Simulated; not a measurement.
# Ta3Se2: one candidate structure

Aim: relax Ta3Se2 from this start, anti-tetradymite type (R-3m, No. 166), and see where it ends.

Computed with an electronic-structure code (DFT PBE, scalar-relativistic, plane waves, PAW, unless a step's input says otherwise).

1 further run of the same task is left out (set aside as unsound or not needed).

## 1. Starting point

It takes space group R-3m (No. 166, trigonal). Conventional cell: a = 3.725 Å, b = 3.725 Å, c = 25.900 Å, α = 90.00°, β = 90.00°, γ = 120.00°. Ta (site symmetry -3m) is surrounded by 6 Se at 2.76 Å. Around Ta (site symmetry 3m) lie 3 Se at 2.61 Å. Se (site symmetry 3m) has 6 Ta at 2.61 to 2.76 Å as nearest neighbours.

As a file:

```cif
data_structure
_symmetry_space_group_name_H-M 'P 1'
_symmetry_Int_Tables_number 1
_cell_length_a 8.8972
_cell_length_b 8.8972
_cell_length_c 8.8972
_cell_angle_alpha 24.166
_cell_angle_beta 24.166
_cell_angle_gamma 24.166
_cell_volume 103.74
loop_
_atom_site_label
_atom_site_type_symbol
_atom_site_fract_x
_atom_site_fract_y
_atom_site_fract_z
_atom_site_occupancy
Ta1 Ta 0.00000 0.00000 0.00000 1
Ta2 Ta 0.20950 0.20950 0.20950 1
Ta3 Ta 0.79050 0.79050 0.79050 1
Se1 Se 0.40000 0.40000 0.40000 1
Se2 Se 0.60000 0.60000 0.60000 1
```

## 2. A first look at the start

Input file input.yaml:

```yaml
crystal:
  lattice:
    - [1.8624552394, 1.0752890338, 8.6334247755]
    - [-1.8624552394, 1.0752890338, 8.6334247755]
    - [0.0, -2.1505780676, 8.6334247755]
  atoms:
    - { symbol: Ta, position: [0.0, 0.0, 0.0] }
    - { symbol: Ta, position: [0.2095, 0.2095, 0.2095] }
    - { symbol: Ta, position: [0.7905, 0.7905, 0.7905] }
    - { symbol: Se, position: [0.4, 0.4, 0.4] }
    - { symbol: Se, position: [0.6, 0.6, 0.6] }
basis:
  ecutwfc: 420
kpoints:
  mp_grid: { grid: [6, 6, 6] }
hamiltonian:
  xc: pbe
scf:
  occupations: { method: gaussian, width: 0.1 }
  lower_state_search: "off"
output:
  forces: true
  stress: true
  eigenvalues: true
```

The run is started by

```
$ dft run input.yaml --threads 1 --pin off --max-ram 2560MiB --backend cpu --events-out ev --progress --plain --runs-dir out
```

Output, shortened:

```text
Warning: RAYON_NUM_THREADS=1 ignored (pool sized by the plan → 1); use --threads N
[...]
Pseudopotentials: kind: paw
Pseudopotential: Ta, paw, valence charge 13, recommended cutoff 420 eV (normal), Ta.paw
Pseudopotential: Se, paw, valence charge 16, recommended cutoff 420 eV (normal), Se.paw
Functional definition: PBE
[...]
Crystal: 5 atoms, lattice volume = 103.740 Å³
Basis set: ecut = 420 eV, 2045 PW (Γ), FFT grids on a1−a3, a2−a3, a3, exchange–correlation on 50×50×120 points (8 copies of the dense FFT grid, shifted against one another)
Bands: 43, of which v1, the nominal top of the filled ones, is band 36 counted from 1 (35 counted from 0)
Symmetry: 12 space group operations
[...]
SCF converged after 7 iterations
Free energy (F): -40732.862268 eV
[...]
E sigma→0 (E₀):  -40732.844902 eV
Entropy (-TS):   -0.034732 eV (-6.946 meV/atom)
Fermi energy:    15.285776 eV
[...]
--- Forces (eV/Å), atoms counted from 1 ---
  atom   1  Ta    -0.00000000     0.00000000     0.00000000
  atom   2  Ta    -0.00000000    -0.00000000    -2.20304251
  atom   3  Ta     0.00000000     0.00000000     2.20304251
  atom   4  Se    -0.00000000     0.00000000    -0.93594579
  atom   5  Se     0.00000000    -0.00000000     0.93594579
[...]
--- Stress (GPa, compression-positive) ---
      -11.626898      -0.000000      -0.000000
        0.000000     -11.626898      -0.000000
       -0.000000      -0.000000      -9.184361
  P = ⅓ Tr σ = -10.8127 GPa (-108.127 kbar)
--- Band table (eV; the first three rows and the last of 32) ---
[...]
```

It took 6.2 s on 1 thread of Arm Neoverse V2, shared host; peak memory 0.41 GiB.

From the probe: pressure -10.8 GPa, largest force 2.20 eV/Å, gap on this mesh none (metal). Stress or forces are large, so a loose relaxation on a coarse mesh comes first.

## 3. Coarse relaxation

input.yaml: that of step 2 with these lines changed.

```diff
@@ -24 +24,6 @@
   eigenvalues: true
+relax:
+  adjacent_minimum: "off"
+  f_tol: 0.04
+  max_steps: 70
+  cell: { stress_tol: 0.4 }
```

The run is started by

```
$ dft run input.yaml --threads 1 --pin off --max-ram 2560MiB --backend cpu --events-out ev --progress --plain --runs-dir out
```

Output:

```text
Warning: RAYON_NUM_THREADS=1 ignored (pool sized by the plan → 1); use --threads N
basis.fft_grid_basis auto: the FFT boxes are laid along the combinations [[1, 0, -1], [0, 1, -1], [0, 0, 1]] of the cell's own vectors, 3.725, 3.725 and 8.897 Å long. The dense box has 25×25×60 points. Along the cell's own vectors, as sized, it would have 60×60×60, 5.76 times as many. Of the 12 symmetry operations that the crystal satisfies within crystal.symmetry.tolerance (time reversal apart; of a slab, those that keep its plane) the dense box along the cell's own vectors carries 12, and the one as laid loses 8 of those. basis.fft_grid_basis: typed keeps the cell's own vectors: state it where this run's energies or levels are differenced outside the engine with another run's, or held beside a run that keeps those vectors.
Engine: dft, aarch64-unknown-linux-gnu
Pseudopotentials: kind: paw
Pseudopotential: Ta, paw, valence charge 13, recommended cutoff 420 eV (normal), Ta.paw
Pseudopotential: Se, paw, valence charge 16, recommended cutoff 420 eV (normal), Se.paw
Functional definition: PBE
  parameter kappa = 0.804
  parameter beta = 0.06672455060314922
  exchange = pbe_x(kappa = kappa, mu = beta*pi^2/3)
  correlation = pbe_c(beta = beta)
Crystal: 5 atoms, lattice volume = 103.740 Å³
Basis set: ecut = 420 eV, 2045 PW (Γ), FFT grids on a1−a3, a2−a3, a3, exchange–correlation on 50×50×120 points (8 copies of the dense FFT grid, shifted against one another)
Bands: 43, of which v1, the nominal top of the filled ones, is band 36 counted from 1 (35 counted from 0)
Symmetry: 12 space group operations
Space group: R-3m (ITA 166), of the structure as read, at distance tolerance 4.7e-5 Å
k-points: 32 of 216
Non-local potential: Ta, projectors of the file, l = 0: 3, l = 1: 2, l = 2: 2, l = 3: 1
Non-local potential: Se, projectors of the file, l = 0: 2, l = 1: 2, l = 2: 3, l = 3: 1
PAW form: soft (Blöchl's): semilocal exchange-correlation on the pseudo side does not see the compensation charge
PAW one-centre angular grid: Ta, 590 points (default); XC on 64 Gauss nodes
PAW one-centre angular grid: Se, 590 points (default); XC on 64 Gauss nodes
Initial density: superposition of atomic densities (neutral atoms: chi_scale 0, normalization atom), corrected by the library's trained network
Initial wavefunctions: pseudopotential atomic-orbital guess
Functional: x = pbe(κ = 0.804, μ = 0.2195149727645171), c = pbe(β = 0.06672455060314922)
SCF iter   1: F=—  HF=-40732.875482 eV  |F-HF|=—  |Δ(HF+E_count)|=         —  Δρ=4.97e-3  dr2=2.45e-1  ethr=1.77e-3  ⟨swp⟩=5.4  Hψ=5029  notcnv=0
preconditioner: auto → Kerker (q_TF=auto, 2.561 Å⁻¹)  [metal: Δε(μ)=0.034 eV  Ē_g=6.622 eV  σ=0.100 eV  W_gap=0.19  n_scr=30 (ndim 8)  ℏωp=18.9 eV  f_vac=0.000  D(μ)=6.62/eV (n_scr^D=62)]
SCF iter   2: F=—  HF=-40732.866950 eV  |F-HF|=—  |Δ(HF+E_count)|=   8.53e-3  Δρ=2.75e-3  dr2=7.73e-2  ethr=3.45e-4  ⟨swp⟩=1.0  Hψ=1632  notcnv=0
SCF iter   3: F=—  HF=-40732.862499 eV  |F-HF|=—  |Δ(HF+E_count)|=   4.45e-3  Δρ=6.31e-4  dr2=9.62e-4  ethr=1.09e-4  ⟨swp⟩=1.9  Hψ=1416  notcnv=0
SCF iter   4: F=—  HF=-40732.862321 eV  |F-HF|=—  |Δ(HF+E_count)|=   1.78e-4  Δρ=1.71e-4  dr2=5.45e-5  ethr=1.36e-6  ⟨swp⟩=3.0  Hψ=2613  notcnv=0
SCF iter   5: F=—  HF=-40732.862269 eV  |F-HF|=—  |Δ(HF+E_count)|=   5.22e-5  Δρ=9.15e-5  dr2=1.07e-5  ethr=7.68e-8  ⟨swp⟩=2.0  Hψ=2423  notcnv=0
SCF iter   6: F=—  HF=-40732.862268 eV  |F-HF|=—  |Δ(HF+E_count)|=   9.50e-7  Δρ=3.11e-5  dr2=1.53e-6  ethr=1.51e-8  ⟨swp⟩=2.0  Hψ=2379  notcnv=0
SCF iter   7: F=-40732.862268 eV  HF=-40732.862268 eV  |F-HF|=7.42e-10  |Δ(HF+E_count)|=   1.50e-7  Δρ=6.31e-6  dr2=4.42e-8  ethr=1.41e-10  ⟨swp⟩=6.2  Hψ=5890  notcnv=0
SCF 1 converged in 7 iterations: F = -40732.862268 eV  dr2 = 4.42e-8
relax step   1: F+E_penalty+E_count = -40732.86226769 eV  Δ(F+E_penalty+E_count) = +0.000e0 eV  max|allowed force component| = 2.203e0 eV/Å  Δτ_max = 0.0000 Å  P = -10.813 GPa  Ω = 103.740 Å³  (7 SCF iters, dr2 threshold 1.00e-7 eV, accepted)
Crystal: 5 atoms, lattice volume = 94.007 Å³
Basis set: ecut = 420 eV, 1805 PW (Γ), FFT grids on a1−a3, a2−a3, a3, exchange–correlation on 50×50×120 points (8 copies of the dense FFT grid, shifted against one another)
Initial density: handed on by an earlier stage of this run
Initial wavefunctions: those handed on with the density
SCF iter   1: F=—  HF=-40734.978484 eV  |F-HF|=—  |Δ(HF+E_count)|=         —  Δρ=4.12e-2  dr2=1.46e1  ethr=3.10e-3  ⟨swp⟩=7.3  Hψ=5211  notcnv=0
preconditioner: auto → Kerker (q_TF=auto, 2.604 Å⁻¹)  [metal: Δε(μ)=0.016 eV  Ē_g=6.923 eV  σ=0.100 eV  W_gap=0.09  n_scr=30 (ndim 8)  ℏωp=19.9 eV  f_vac=0.000  D(μ)=5.24/eV (n_scr^D=44)]
SCF iter   2: F=—  HF=-40734.324402 eV  |F-HF|=—  |Δ(HF+E_count)|=   6.54e-1  Δρ=2.50e-2  dr2=5.94e0  ethr=3.10e-3  ⟨swp⟩=2.1  Hψ=1760  notcnv=0  defer=37
SCF iter   3: F=—  HF=-40733.847924 eV  |F-HF|=—  |Δ(HF+E_count)|=   4.76e-1  Δρ=5.75e-3  dr2=4.08e-2  ethr=3.10e-3  ⟨swp⟩=3.1  Hψ=2387  notcnv=0  defer=46
SCF iter   4: F=—  HF=-40733.841429 eV  |F-HF|=—  |Δ(HF+E_count)|=   6.50e-3  Δρ=2.06e-3  dr2=7.63e-3  ethr=5.75e-5  ⟨swp⟩=2.2  Hψ=2674  notcnv=0  defer=42
SCF iter   5: F=—  HF=-40733.839489 eV  |F-HF|=—  |Δ(HF+E_count)|=   1.94e-3  Δρ=7.05e-4  dr2=8.88e-4  ethr=1.07e-5  ⟨swp⟩=2.0  Hψ=2383  notcnv=0  defer=42
SCF iter   6: F=—  HF=-40733.839179 eV  |F-HF|=—  |Δ(HF+E_count)|=   3.10e-4  Δρ=3.20e-4  dr2=1.23e-4  ethr=1.25e-6  ⟨swp⟩=2.0  Hψ=2381  notcnv=0  defer=42
SCF iter   7: F=—  HF=-40733.839158 eV  |F-HF|=—  |Δ(HF+E_count)|=   2.11e-5  Δρ=7.47e-5  dr2=8.15e-6  ethr=1.74e-7  ⟨swp⟩=2.0  Hψ=1696  notcnv=0  defer=42
SCF iter   8: F=-40733.839157 eV  HF=-40733.839157 eV  |F-HF|=2.24e-7  |Δ(HF+E_count)|=   1.99e-7  Δρ=1.39e-5  dr2=3.69e-7  ethr=7.04e-10  ⟨swp⟩=8.4  Hψ=6898  notcnv=0
SCF 2 converged in 8 iterations: F = -40733.839157 eV  dr2 = 3.69e-7
relax step   2: F+E_penalty+E_count = -40733.83915719 eV  Δ(F+E_penalty+E_count) = -9.769e-1 eV  max|allowed force component| = 6.845e-1 eV/Å  Δτ_max = 0.1949 Å  P = +3.309 GPa  Ω = 94.007 Å³  energy of the carried Pulay correction = +2.170e-3 eV  (8 SCF iters, dr2 threshold 5.00e-7 eV, accepted)
Crystal: 5 atoms, lattice volume = 92.989 Å³
Basis set: ecut = 420 eV, 1799 PW (Γ), FFT grids on a1−a3, a2−a3, a3, exchange–correlation on 50×50×120 points (8 copies of the dense FFT grid, shifted against one another)
iter 1 solved again at ethr=7.57e-4 eV; its pass at ethr=3.10e-3 eV (dr2=5.37e-1 eV) is discarded
SCF iter   1: F=—  HF=-40734.403480 eV  |F-HF|=—  |Δ(HF+E_count)|=         —  Δρ=9.62e-3  dr2=5.39e-1  ethr=7.57e-4  ⟨swp⟩=1.0  Hψ=7844  notcnv=0
preconditioner: auto → Kerker (q_TF=auto, 2.608 Å⁻¹)  [metal: Δε(μ)=0.024 eV  Ē_g=7.121 eV  σ=0.100 eV  W_gap=0.13  n_scr=30 (ndim 8)  ℏωp=20.0 eV  f_vac=0.000  D(μ)=6.22/eV (n_scr^D=56)]
SCF iter   2: F=—  HF=-40734.375560 eV  |F-HF|=—  |Δ(HF+E_count)|=   2.79e-2  Δρ=5.43e-3  dr2=1.92e-1  ethr=7.57e-4  ⟨swp⟩=1.0  Hψ=1377  notcnv=0
SCF iter   3: F=—  HF=-40734.358612 eV  |F-HF|=—  |Δ(HF+E_count)|=   1.69e-2  Δρ=1.13e-3  dr2=2.50e-3  ethr=2.70e-4  ⟨swp⟩=2.1  Hψ=1647  notcnv=0
SCF iter   4: F=—  HF=-40734.358345 eV  |F-HF|=—  |Δ(HF+E_count)|=   2.67e-4  Δρ=3.66e-4  dr2=2.02e-4  ethr=3.52e-6  ⟨swp⟩=2.0  Hψ=2496  notcnv=0
SCF iter   5: F=—  HF=-40734.358059 eV  |F-HF|=—  |Δ(HF+E_count)|=   2.85e-4  Δρ=1.97e-4  dr2=4.05e-5  ethr=2.85e-7  ⟨swp⟩=2.0  Hψ=2456  notcnv=0
SCF iter   6: F=—  HF=-40734.358099 eV  |F-HF|=—  |Δ(HF+E_count)|=   3.99e-5  Δρ=5.01e-5  dr2=2.16e-6  ethr=5.71e-8  ⟨swp⟩=2.0  Hψ=2328  notcnv=0
SCF iter   7: F=-40734.358099 eV  HF=-40734.358099 eV  |F-HF|=1.75e-8  |Δ(HF+E_count)|=   4.86e-8  Δρ=1.07e-5  dr2=1.07e-7  ethr=7.04e-10  ⟨swp⟩=7.9  Hψ=7024  notcnv=0
SCF 3 converged in 7 iterations: F = -40734.358099 eV  dr2 = 1.07e-7
relax step   3: F+E_penalty+E_count = -40734.35809935 eV  Δ(F+E_penalty+E_count) = -5.189e-1 eV  max|allowed force component| = 5.242e-2 eV/Å  Δτ_max = 0.0465 Å  P = +4.435 GPa  Ω = 92.989 Å³  energy of the carried Pulay correction = +2.410e-3 eV  (7 SCF iters, dr2 threshold 5.00e-7 eV, accepted)
[... 12 lines left out ...]
relax step   4: F+E_penalty+E_count = -40734.71621643 eV  Δ(F+E_penalty+E_count) = -3.581e-1 eV  max|allowed force component| = 4.158e-2 eV/Å  Δτ_max = 0.0241 Å  P = +1.733 GPa  Ω = 94.062 Å³  energy of the carried Pulay correction = +2.157e-3 eV  (7 SCF iters, dr2 threshold 5.00e-7 eV, accepted)
[... 12 lines left out ...]
relax step   5: F+E_penalty+E_count = -40734.93264427 eV  Δ(F+E_penalty+E_count) = -2.164e-1 eV  max|allowed force component| = 4.178e-1 eV/Å  Δτ_max = 0.0261 Å  P = +1.408 GPa  Ω = 93.635 Å³  energy of the carried Pulay correction = +2.258e-3 eV  (7 SCF iters, dr2 threshold 5.00e-7 eV, accepted)
[... 12 lines left out ...]
relax step   6: F+E_penalty+E_count = -40734.88174548 eV  Δ(F+E_penalty+E_count) = +5.090e-2 eV  max|allowed force component| = 1.271e0 eV/Å  Δτ_max = 0.0517 Å  P = -2.529 GPa  Ω = 94.035 Å³  energy of the carried Pulay correction = +2.164e-3 eV  (8 SCF iters, dr2 threshold 5.00e-7 eV, rejected (line search))
[... 14 lines left out ...]
relax step   7: F+E_penalty+E_count = -40734.97204468 eV  Δ(F+E_penalty+E_count) = -3.940e-2 eV  max|allowed force component| = 5.747e-2 eV/Å  Δτ_max = 0.0086 Å  P = +0.421 GPa  Ω = 93.533 Å³  energy of the carried Pulay correction = +2.282e-3 eV  (10 SCF iters, accepted)
[... 10 lines left out ...]
relax step   8: F+E_penalty+E_count = -40734.97403887 eV  Δ(F+E_penalty+E_count) = -1.994e-3 eV  max|allowed force component| = 2.128e-2 eV/Å  Δτ_max = 0.0063 Å  P = -0.344 GPa  Ω = 94.087 Å³  energy of the carried Pulay correction = +2.152e-3 eV  (6 SCF iters, dr2 threshold 5.00e-7 eV, accepted)
Basis set: ecut = 420 eV, 1863 PW (Γ), FFT grids on a1−a3, a2−a3, a3, exchange–correlation on 48×48×144 points (8 copies of the dense FFT grid, shifted against one another)
Initial wavefunctions: pseudopotential atomic-orbital guess (no wavefunctions were taken with the density)
iter 1 solved again at ethr=3.66e-8 eV; its pass at ethr=3.10e-3 eV (dr2=2.60e-5 eV) is discarded
SCF iter   1: F=—  HF=-40734.975782 eV  |F-HF|=—  |Δ(HF+E_count)|=         —  Δρ=7.91e-4  dr2=1.76e-5  ethr=3.66e-8  ⟨swp⟩=3.2  Hψ=8901  notcnv=0
preconditioner: auto → Kerker (q_TF=auto, 2.603 Å⁻¹)  [metal: Δε(μ)=0.036 eV  Ē_g=6.840 eV  σ=0.100 eV  W_gap=0.19  n_scr=32 (ndim 8)  ℏωp=19.9 eV  f_vac=0.000  D(μ)=6.60/eV (n_scr^D=64)]
SCF iter   2: F=—  HF=-40734.976724 eV  |F-HF|=—  |Δ(HF+E_count)|=   9.42e-4  Δρ=4.04e-4  dr2=4.88e-6  ethr=2.48e-8  ⟨swp⟩=2.0  Hψ=1696  notcnv=0
SCF iter   3: F=—  HF=-40734.977045 eV  |F-HF|=—  |Δ(HF+E_count)|=   3.21e-4  Δρ=5.18e-5  dr2=1.26e-7  ethr=6.88e-9  ⟨swp⟩=2.2  Hψ=2045  notcnv=0
SCF iter   4: F=—  HF=-40734.977050 eV  |F-HF|=—  |Δ(HF+E_count)|=   4.98e-6  Δρ=4.84e-6  dr2=1.06e-8  ethr=1.77e-10  ⟨swp⟩=2.0  Hψ=2398  notcnv=0
iter 5 did not close the SCF: its close was put off for the readings that it lacked (scf_convergence_deferred on its scf_iter line)
SCF iter   5: F=-40734.977050 eV  HF=-40734.977050 eV  |F-HF|=3.64e-10  |Δ(HF+E_count)|=   1.12e-8  Δρ=6.85e-7  dr2=8.23e-10  ethr=1.49e-11  ⟨swp⟩=2.1  Hψ=1836  notcnv=0
SCF iter   6: F=-40734.977050 eV  HF=-40734.977050 eV  |F-HF|=8.00e-11  |Δ(HF+E_count)|=  5.09e-11  Δρ=2.31e-7  dr2=1.30e-10  ethr=1.16e-12  ⟨swp⟩=2.2  Hψ=4052  notcnv=0
SCF 9 converged in 6 iterations: F = -40734.977050 eV  dr2 = 1.30e-10
relax step   9: F+E_penalty+E_count = -40734.97704995 eV  Δ(F+E_penalty+E_count) = -3.011e-3 eV  max|allowed force component| = 2.120e-2 eV/Å  Δτ_max = 0.0000 Å  P = -0.323 GPa  Ω = 94.087 Å³  stress off target by 3.58e-1 GPa  SCF on the basis re-selected at this cell (its energy is not comparable with the rows above)  (6 SCF iters)
basis re-selected at this cell: Δ(F+E_penalty+E_count) = -3.011e-3 eV, ΔP = +0.021 GPa vs the last step (what re-selecting the basis moved, of the pressure what is left beyond the Pulay correction that the steps carried, after the strain that the cell walked since its last selection, with what the two solves' SCF thresholds leave and, on support functions, any second-order correction that the steps lacked; it is no measure of the basis error at this ecutwfc). The dense FFT grid was sized anew with the basis: this SCF ran on 24×24×72 points, the steps before it on 25×25×60, so part of this shift can come from that change (see relax.cell in the input reference). This SCF's stress stands 3.58e-1 GPa from its target on what of the cell is left free (relax.cell.stress_tol is 4.00e-1 GPa) and its largest allowed force component is 2.12e-2 eV/Å (relax.f_tol is 4.00e-2 eV/Å): within both
SCF converged after 6 iterations
Free energy (F): -40734.977050 eV
Harris-Foulkes:  -40734.977050 eV  (|F-HF|=8.00e-11)
Internal energy: -40734.944072 eV  (E = F + TS)
E sigma→0 (E₀):  -40734.960561 eV
Entropy (-TS):   -0.032978 eV (-6.596 meV/atom)
Fermi energy:    16.487856 eV
--- Per-component energies (eV) ---
  E_band       = -968.707573
  E_kinetic    = 1336.667772
  E_local      = -5993.027223  (includes V_loc(G=0)·N_el)
  E_nonlocal   = -1146.142451
  E_hartree    = 2772.537137
  E_xc         = -864.204326
  E_vxc        = -809.386826  (∫ρ·V_xc dr)
  E_paw        = -29013.048280  (= ΣΔE_a)
  E_vpaw       = 98.107552  (= ΣTr[D̂ρ^β])
  E_aug_tail   = -0.000687  (compensation charges beyond the density's cutoff)
  E_ewald      = -7827.726016
  E_smearing   = -0.032978  (= −TS)
  E_closure    = 0.000000  (closes the sum)
  Σ components = -40734.977050   (vs F -40734.977050, Δ=0.00e0)
--- Forces (eV/Å), atoms counted from 1 ---
  atom   1  Ta    -0.00000000    -0.00000000    -0.00000000
  atom   2  Ta     0.00000000     0.00000000     0.01901745
  atom   3  Ta    -0.00000000    -0.00000000    -0.01901745
  atom   4  Se    -0.00000000     0.00000000    -0.02120211
  atom   5  Se     0.00000000    -0.00000000     0.02120211
  max |Σ_I F_I| component: 3.47e-18 eV/Å
--- Stress (GPa, compression-positive) ---
       -0.358101       0.000000       0.000000
        0.000000      -0.358101       0.000000
        0.000000       0.000000      -0.252762
  P = ⅓ Tr σ = -0.3230 GPa (-3.230 kbar)
--- Band table (eV; the first three rows and the last of 32) ---
  k-point 0: bands = ["-52.0951", "-51.4462", "-51.3033", "-32.1770", "-32.1770", "-32.1688", "-32.1688", "-32.1688", "-32.1688", "-32.1321", "-32.1321", "-32.1321", "-32.1321", "-18.7047", "-18.4294", "-18.4294", "-18.3652", "-17.9143", "-17.9143", "-17.6122", "-17.6122", "-17.5423", "0.7768", "1.3817", "8.1140", "10.6401", "11.5138", "13.6511", "14.0049", "14.0049", "15.3647", "15.3647", "15.4688", "15.7371", "15.7371", "16.3579", "16.3579", "17.0209", "17.0209", "18.4023", "19.0501", "19.0501", "19.5803"]
  k-point 1: bands = ["-52.0915", "-51.4341", "-51.3081", "-32.1766", "-32.1765", "-32.1693", "-32.1691", "-32.1690", "-32.1689", "-32.1321", "-32.1321", "-32.1311", "-32.1311", "-18.6906", "-18.5050", "-18.4472", "-18.3523", "-18.0449", "-17.9515", "-17.6527", "-17.6101", "-17.5093", "1.1608", "1.6239", "8.7631", "10.6670", "11.9714", "12.8910", "13.2840", "13.8231", "14.0201", "14.6691", "15.2516", "15.6114", "16.1211", "16.1303", "16.5713", "17.2005", "17.6866", "17.9772", "18.4133", "18.4842", "18.7340"]
  k-point 2: bands = ["-52.0842", "-51.4050", "-51.3226", "-32.1756", "-32.1756", "-32.1702", "-32.1698", "-32.1692", "-32.1690", "-32.1320", "-32.1320", "-32.1291", "-32.1291", "-18.6634", "-18.6518", "-18.4824", "-18.3515", "-18.2507", "-18.0197", "-17.6827", "-17.6117", "-17.5196", "2.0637", "2.2410", "10.0713", "10.3233", "10.5404", "11.1759", "13.1574", "13.4204", "13.9006", "14.2561", "14.5990", "15.0368", "16.3217", "16.4656", "16.9391", "17.7239", "18.0993", "18.4617", "18.6838", "19.0331", "19.2406"]
  k-point 31: bands = ["-52.0951", "-51.4462", "-51.3033", "-32.1770", "-32.1770", "-32.1688", "-32.1688", "-32.1688", "-32.1688", "-32.1321", "-32.1321", "-32.1321", "-32.1321", "-18.7049", "-18.4294", "-18.4294", "-18.3649", "-17.9143", "-17.9143", "-17.6122", "-17.6122", "-17.5425", "0.8195", "1.3238", "8.7199", "9.2715", "12.5900", "13.7191", "14.1246", "14.1246", "14.8796", "14.8796", "15.1389", "15.8201", "15.8201", "17.0392", "17.0392", "17.1072", "17.1072", "18.3884", "18.5038", "18.5038", "18.9987"]
--- Relaxed structure (8 steps of the walk, 7 accepted, 1 SCFs on fresh bases) ---
  F+E_penalty+E_count = -40734.97704995 eV   max|allowed force component| = 2.120e-2 eV/Å   (the final SCF, on the basis selected at the relaxed cell)
  cell:  # Å, volume = 94.0871 Å³
    - [1.6534974761492292, 0.9546472129591257, 9.934193513554495]
    - [-1.6534974761492292, 0.9546472129591257, 9.934193513554495]
    - [4.257997180974914e-17, -1.9092944259182514, 9.934193513554495]
  atoms:
    - { symbol: Ta, position: [1.6744257745195608e-20, 1.6744257745195773e-20, 1.6744257745195866e-20] }
    - { symbol: Ta, position: [0.198856224716016, 0.198856224716016, 0.198856224716016] }
    - { symbol: Ta, position: [0.8011437752839836, 0.8011437752839836, 0.8011437752839836] }
    - { symbol: Se, position: [0.39723625804525703, 0.39723625804525703, 0.39723625804525703] }
    - { symbol: Se, position: [0.6027637419547429, 0.6027637419547429, 0.6027637419547429] }
```

Wall time 73 s (1 thread of Arm Neoverse V2, shared host); peak memory 0.43 GiB.

Step by step:

| step | E - E(step 1) (eV/cell) | largest force component (eV/Å) | pressure (GPa) | volume (Å³) |
| --- | --- | --- | --- | --- |
| 1 | 0.0000 | 2.2030 | -10.81 | 103.74 |
| 2 | -0.9769 | 0.6845 | 3.31 | 94.01 |
| 3 | -1.4958 | 0.0524 | 4.43 | 92.99 |
| 4 | -1.8539 | 0.0416 | 1.73 | 94.06 |
| 5 | -2.0704 | 0.4178 | 1.41 | 93.64 |
| 6 | -2.0195 | 1.2711 | -2.53 | 94.04 |
| 7 | -2.1098 | 0.0575 | 0.42 | 93.53 |
| 8 | -2.1118 | 0.0213 | -0.34 | 94.09 |
| 9 | -2.1148 | 0.0212 | -0.32 | 94.09 |

Step 1 is the start. Step 9 repeats the geometry before it on a plane-wave basis chosen anew for that cell, so its energy need not be comparable with the rows above. Step 6 was tried and not accepted.

Lengths and angles in the start's conventional setting:

|  | before | after | change |
| --- | --- | --- | --- |
| a (Å) | 3.725 | 3.307 | -11.2 % |
| b (Å) | 3.725 | 3.307 | -11.2 % |
| c (Å) | 25.900 | 29.803 | +15.1 % |
| volume (Å³/atom) | 20.75 | 18.82 | -9.3 % |
| shortest distance (Å) | 2.611 | 2.697 | +3.3 % |
| space group (0.01 Å) | R-3m | R-3m | same |

Forces and stress were held to the start's 12 operations: a distortion of lower symmetry was not tested.

[end of part 1 of 2]
